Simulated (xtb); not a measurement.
# CH7BSSi (SMILES BSC[SiH3]): GFN2-xTB

We compute an optimisation with harmonic vibrations of CH7BSSi. 

Program for the calculation: xtb 6.7.1.

1 further run of the same task is left out (set aside as unsound or not needed).

### 1 The system as given

CH7BSSi: 11 atoms, total charge 0, spin state singlet. SMILES: `BSC[SiH3]`. The run starts from this shape.

Bond lengths: B1–S2 1.741 Å, S2–C3 1.837 Å, C3–Si4 1.714 Å, B1–H5 1.167 Å, B1–H6 1.168 Å, C3–H7 1.088 Å, C3–H8 1.087 Å, Si4–H9 1.463 Å, Si4–H10 1.461 Å, Si4–H11 1.464 Å. Some angles: B1–S2–C3 104.2°, S2–C3–Si4 110.7°, S2–B1–H5 116.9°, S2–B1–H6 120.4°, S2–C3–H7 105.5°, S2–C3–H8 107.8°, Si4–C3–H7 111.5°, Si4–C3–H8 112.8°, C3–Si4–H9 109.0°, C3–Si4–H10 108.3°.

### 2 An optimisation with harmonic vibrations at GFN2-xTB

geo.gen reads:

```
11 C
 B S C Si H
   1  1     -0.67000000      1.90417200      0.50753900
   2  2      0.90503000      1.18855200      0.31271900
   3  3      0.59472000     -0.61867800      0.41959900
   4  4      0.01894000     -1.22468000     -1.07697000
   5  5     -0.72854000      3.06903200      0.47493900
   6  5     -1.60717000      1.22944200      0.68440900
   7  5      1.55051000     -1.06259800      0.68894900
   8  5     -0.10011000     -0.78801800      1.23775900
   9  5     -1.21501000     -0.52263000     -1.43094000
  10  5      1.04548000     -0.99251000     -2.09027000
  11  5     -0.24162000     -2.65338000     -0.89163000
```

Launch:

```sh
$ xtb --ohess vtight -v --gfn 2 -- geo.gen > geo.out
```

What it wrote:

```text
* xtb version 6.7.1
[...]
          :  # basis functions                  35          :
[...]
          :  # electrons                        24          :
[...]
          :  Hamiltonian                  GFN2-xTB          :
[...]
          :  net charge                          0          :
          :  unpaired electrons                  0          :
[...]
   *** convergence criteria satisfied after 14 iterations ***
[...]
   *** GEOMETRY OPTIMIZATION CONVERGED AFTER 18 ITERATIONS ***
[...]
   *** convergence criteria satisfied after 3 iterations ***
[...]
         ::                     SUMMARY                     ::
         :::::::::::::::::::::::::::::::::::::::::::::::::::::
         :: total energy             -11.929283070752 Eh    ::
         :: gradient norm              0.000011099619 Eh/a0 ::
         :: HOMO-LUMO gap              3.838508017889 eV    ::
         ::.................................................::
         :: HOMO orbital eigv.       -10.368028209577 eV    ::
         :: LUMO orbital eigv.        -6.529520191688 eV    ::
         ::.................................................::
         :: SCC energy               -12.047910494580 Eh    ::
         :: -> isotropic ES            0.036789214443 Eh    ::
         :: -> anisotropic ES          0.002506620295 Eh    ::
         :: -> anisotropic XC          0.004125270525 Eh    ::
         :: -> dispersion             -0.007250249433 Eh    ::
         :: repulsion energy           0.118627423828 Eh    ::
         :: add. restraining           0.000000000000 Eh    ::
         :: total charge               0.000000000000 e     ::
[...]
        12        2.0000           -0.3810180             -10.3680 (HOMO)
        13                         -0.2399551              -6.5295 (LUMO)
[...]
     #   Z          covCN         q      C6AA      α(0)
     1   5 B        2.781     0.264    17.411     6.976
     2  16 S        1.956    -0.210   149.994    20.613
     3   6 C        3.691    -0.117    22.935     6.853
     4  14 Si       3.716     0.455    98.196    18.974
     5   1 H        0.940    -0.099     5.510     3.670
     6   1 H        0.940    -0.112     6.005     3.831
     7   1 H        0.925     0.039     2.459     2.452
     8   1 H        0.925     0.030     2.581     2.513
     9   1 H        0.918    -0.084     5.033     3.509
    10   1 H        0.919    -0.076     4.798     3.426
    11   1 H        0.918    -0.091     5.258     3.586
[...]
molecular dipole:
                 x           y           z       tot (Debye)
 q only:       -0.158      -0.746      -0.379
   full:       -0.349      -0.665      -0.033       1.911
molecular quadrupole (traceless):
[...]
 projected vibrational frequencies (cm⁻¹)
eigval :       -0.00    -0.00    -0.00     0.00     0.00     0.00
eigval :       80.21   115.00   165.09   279.22   405.21   506.78
eigval :      521.40   677.45   729.15   763.04   769.03   781.73
eigval :      785.32   787.54   816.01   854.42  1068.39  1161.53
eigval :     1165.79  1435.22  2264.31  2272.84  2296.27  2643.59
eigval :     2699.67  3005.78  3007.80
 reduced masses (amu)
   1: 16.89   2: 23.37   3: 20.44   4: 20.23   5: 22.43   6: 20.33   7: 12.41   8:  2.57
[...]
         ::                  THERMODYNAMIC                  ::
         :::::::::::::::::::::::::::::::::::::::::::::::::::::
         :: total free energy         -11.886905729514 Eh   ::
         ::.................................................::
         :: total energy              -11.929283070754 Eh   ::
         :: zero point energy           0.073032974706 Eh   ::
         :: G(RRHO) w/o ZPVE           -0.030655633465 Eh   ::
         :: G(RRHO) contrib.            0.042377341241 Eh   ::
         :::::::::::::::::::::::::::::::::::::::::::::::::::::
[...]
          | TOTAL ENERGY              -11.929283070754 Eh   |
          | TOTAL ENTHALPY            -11.848335324176 Eh   |
          | TOTAL FREE ENERGY         -11.886905729514 Eh   |
          | GRADIENT NORM               0.000011141491 Eh/α |
[...]
```

Standard error:

```text
normal termination of xtb
```

It took 0.33 s on 1 thread of Intel Xeon 6975P-C (Granite Rapids), shared host.

### 3 Results

At GFN2-xTB:

```
                      quantity          value
       total energy at the end   -11.92928 Eh
                 dipole moment         1.91 D
                   HOMO energy      -10.37 eV
                   LUMO energy       -6.53 eV
                 HOMO–LUMO gap        3.84 eV
             dispersion energy  -19.04 kJ/mol
mean polarisability (D4 model)     76.4 bohr³
    lowest harmonic wavenumber        80 cm⁻¹
   highest harmonic wavenumber      3008 cm⁻¹
             zero-point energy   191.7 kJ/mol
```

**Reading.** At the final geometry: Bond lengths: B1–S2 1.741 Å, S2–C3 1.837 Å, C3–Si4 1.905 Å, B1–H5 1.167 Å, B1–H6 1.168 Å, C3–H7 1.088 Å, C3–H8 1.087 Å, Si4–H9 1.463 Å, Si4–H10 1.461 Å, Si4–H11 1.464 Å. Some angles: B1–S2–C3 104.3°, S2–C3–Si4 110.9°, S2–B1–H5 116.9°, S2–B1–H6 120.4°, S2–C3–H7 105.5°, S2–C3–H8 107.8°, Si4–C3–H7 111.5°, Si4–C3–H8 112.7°, C3–Si4–H9 109.0°, C3–Si4–H10 108.3°. All 27 modes are real, so the shape is a minimum at this level. Mulliken charges run from -0.21 on S2 to +0.46 on Si4.
